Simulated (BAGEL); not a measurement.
**HF/STO-3G (density fitting with qzvpp-jkfit) run of CH5AsS (SMILES CS[AsH2])**

Aim: the vertical ionisation energy of CH5AsS at HF/STO-3G (density fitting with qzvpp-jkfit), from 2 runs. 

The results are computed with BAGEL 1.2.2.

**1. Starting point**

The species is CH5AsS (8 atoms), meant as a singlet with charge 0. SMILES: `CS[AsH2]`. The shape is that of a PBE0-D4/def2-TZVP optimisation. This is one conformer, not always the lowest.

Bond lengths: C1–S2 1.810 Å, S2–As3 2.233 Å, C1–H4 1.090 Å, C1–H5 1.090 Å, C1–H6 1.091 Å, As3–H7 1.524 Å, As3–H8 1.524 Å. Angles: C1–S2–As3 99.1°, S2–C1–H4 111.5°, S2–C1–H5 111.5°, S2–C1–H6 106.0°, S2–As3–H7 96.4°, S2–As3–H8 96.3°, H4–C1–H5 110.0°, H4–C1–H6 108.8°, H5–C1–H6 108.8°, H7–As3–H8 91.8°.

**2. The energy at HF/STO-3G (density fitting with qzvpp-jkfit)**

File input.json:

```json
{ "bagel": [

{
  "title": "molecule",
  "basis": "sto-3g",
  "df_basis": "qzvpp-jkfit",
  "angstrom": "true",
  "geometry": [
    { "atom": "C", "xyz": [      -0.755200,       1.116500,      -0.422600 ] },
    { "atom": "S", "xyz": [      -0.246700,       0.110400,       0.993400 ] },
    { "atom": "As", "xyz": [       1.036600,      -1.375800,      -0.070800 ] },
    { "atom": "H", "xyz": [      -1.316700,       0.529500,      -1.148900 ] },
    { "atom": "H", "xyz": [       0.099700,       1.589000,      -0.905200 ] },
    { "atom": "H", "xyz": [      -1.406200,       1.894300,      -0.020700 ] },
    { "atom": "H", "xyz": [       2.210200,      -1.310700,       0.898900 ] },
    { "atom": "H", "xyz": [       0.470500,      -2.610200,       0.620000 ] }
  ]
},

{
  "title": "hf"
},

{
  "title": "print",
  "file": "orbitals.molden",
  "orbitals": "true"
}

]}
```

Command:

```
BAGEL_NUM_THREADS=1 BAGEL input.json > input.out
```

What it wrote:

```text
* using 1 threads per process

  ===============================================================
  ===============================================================

  *** Geometry ***

  { "atom" : "C", "xyz" : [     -1.427121,      2.109879,     -0.798598 ] },
  { "atom" : "S", "xyz" : [     -0.466195,      0.208626,      1.877254 ] },
  { "atom" : "As", "xyz" : [      1.958890,     -2.599885,     -0.133793 ] },
  { "atom" : "H", "xyz" : [     -2.488202,      1.000610,     -2.171106 ] },
  { "atom" : "H", "xyz" : [      0.188406,      3.002775,     -1.710580 ] },
  { "atom" : "H", "xyz" : [     -2.657333,      3.579708,     -0.039117 ] },
  { "atom" : "H", "xyz" : [      4.176673,     -2.476864,      1.698675 ] },
  { "atom" : "H", "xyz" : [      0.889116,     -4.932563,      1.171630 ] },

  Number of auxiliary basis functions:      559

  Since a DF basis is specified, we compute 2- and 3-index integrals:
    o Being stored without compression. Storage requirement is 0.006 GB

  Number of basis functions:       37
  Number of electrons      :       60

    * METHOD: MOLECULE                             0.25

  *** RHF ***

  === Nuclear Repulsion ===
   253.8151840346

      * DIIS with orbital gradients will be used.

  === RHF iteration (sto-3g) ===
      0      -2642.76193165          0.00657620           0.04
      1      -2642.78639040          0.00182424           0.04
      2      -2642.78804417          0.00040590           0.04
      3      -2642.78817955          0.00003765           0.04
      4      -2642.78818110          0.00000757           0.04
      5      -2642.78818117          0.00000147           0.04
      6      -2642.78818117          0.00000027           0.04
      7      -2642.78818117          0.00000006           0.04
      8      -2642.78818117          0.00000001           0.04
      9      -2642.78818117          0.00000000           0.04
    * SCF iteration converged.

    * Permanent dipole moment:
           (   -0.015418,     0.014811,     0.009732) a.u.

    * METHOD: HF                                   0.53

    * METHOD: PRINT                                0.00

  ===============================================================
```

Wall time 0.95 s (1 thread of Arm Neoverse V1, shared host).

**3. The doublet cation**

File input.json:

```json
{ "bagel" : [

{
  "title" : "molecule",
  "basis" : "sto-3g",
  "df_basis" : "qzvpp-jkfit",
  "angstrom" : true,
  "geometry" : [
    { "atom" : "C", "xyz" : [   -0.755200,    1.116500,   -0.422600 ] },
    { "atom" : "S", "xyz" : [   -0.246700,    0.110400,    0.993400 ] },
    { "atom" : "As", "xyz" : [    1.036600,   -1.375800,   -0.070800 ] },
    { "atom" : "H", "xyz" : [   -1.316700,    0.529500,   -1.148900 ] },
    { "atom" : "H", "xyz" : [    0.099700,    1.589000,   -0.905200 ] },
    { "atom" : "H", "xyz" : [   -1.406200,    1.894300,   -0.020700 ] },
    { "atom" : "H", "xyz" : [    2.210200,   -1.310700,    0.898900 ] },
    { "atom" : "H", "xyz" : [    0.470500,   -2.610200,    0.620000 ] }
  ]
},
{
  "title" : "uhf",
  "charge" : 1,
  "nopen" : 1
},
{
  "title" : "print",
  "file" : "orbitals.molden",
  "orbitals" : true
}

]}
```

Command:

```
BAGEL_NUM_THREADS=1 BAGEL input.json > input.out
```

What it wrote:

```text
* using 1 threads per process

  ===============================================================
  ===============================================================

  *** Geometry ***

  { "atom" : "C", "xyz" : [     -1.427121,      2.109879,     -0.798598 ] },
  { "atom" : "S", "xyz" : [     -0.466195,      0.208626,      1.877254 ] },
  { "atom" : "As", "xyz" : [      1.958890,     -2.599885,     -0.133793 ] },
  { "atom" : "H", "xyz" : [     -2.488202,      1.000610,     -2.171106 ] },
  { "atom" : "H", "xyz" : [      0.188406,      3.002775,     -1.710580 ] },
  { "atom" : "H", "xyz" : [     -2.657333,      3.579708,     -0.039117 ] },
  { "atom" : "H", "xyz" : [      4.176673,     -2.476864,      1.698675 ] },
  { "atom" : "H", "xyz" : [      0.889116,     -4.932563,      1.171630 ] },

  Number of auxiliary basis functions:      559

  Since a DF basis is specified, we compute 2- and 3-index integrals:
    o Being stored without compression. Storage requirement is 0.006 GB

  Number of basis functions:       37
  Number of electrons      :       60

    * METHOD: MOLECULE                             0.25

  *** Open-shell HF ***

  === Nuclear Repulsion ===
   253.8151840346

      * DIIS with orbital gradients will be used.

  === UHF iteration (sto-3g) ===
      0      -2642.54775565          0.01504597           0.08
      1      -2642.58690392          0.00372895           0.08
      2      -2642.59025034          0.00127921           0.07
      3      -2642.59089994          0.00047064           0.08
      4      -2642.59109940          0.00006633           0.07
      5      -2642.59114977          0.00001857           0.08
      6      -2642.59117540          0.00000894           0.08
      7      -2642.59119025          0.00000612           0.08
      8      -2642.59120251          0.00000243           0.08
      9      -2642.59120269          0.00000108           0.08
     10      -2642.59120282          0.00000067           0.08
     11      -2642.59120297          0.00000037           0.08
     12      -2642.59120300          0.00000023           0.08
     13      -2642.59120300          0.00000010           0.08
     14      -2642.59120300          0.00000005           0.08
     15      -2642.59120300          0.00000003           0.08
     16      -2642.59120300          0.00000002           0.08
     17      -2642.59120300          0.00000001           0.08
     18      -2642.59120300          0.00000001           0.08
    * SCF iteration converged.

    * S^2 (UHF) is 0.7645

    * Permanent dipole moment:
           (    0.598130,    -0.692475,    -0.534242) a.u.

    * METHOD: UHF                                  1.58

    * METHOD: PRINT                                0.00

  ===============================================================
```

Run time: 2 s. Hardware: 1 thread of Arm Neoverse V1, shared host.

**4. What came out**

At HF/STO-3G (density fitting with qzvpp-jkfit):

| quantity | value |
| --- | --- |
| singlet CH5AsS: total energy | -2642.78818 Eh |
| singlet CH5AsS: dipole moment | 0.06 D |
| singlet CH5AsS: HOMO energy | -6.97 eV |
| singlet CH5AsS: LUMO energy | 8.73 eV |
| singlet CH5AsS: HOMO–LUMO gap | 15.70 eV |
| doublet cation: total energy | -2642.59120 Eh |
| doublet cation: ⟨S²⟩ | 0.764 |
| vertical ionisation energy (to the doublet cation) | 5.360 eV |

What this shows: The vertical ionisation energy comes to 5.36 eV (124 kcal/mol). The negative HOMO energy of the first species, 6.97 eV, lies 1.61 eV above that difference. In a minimal basis such a difference can be off by several eV, whatever the method.
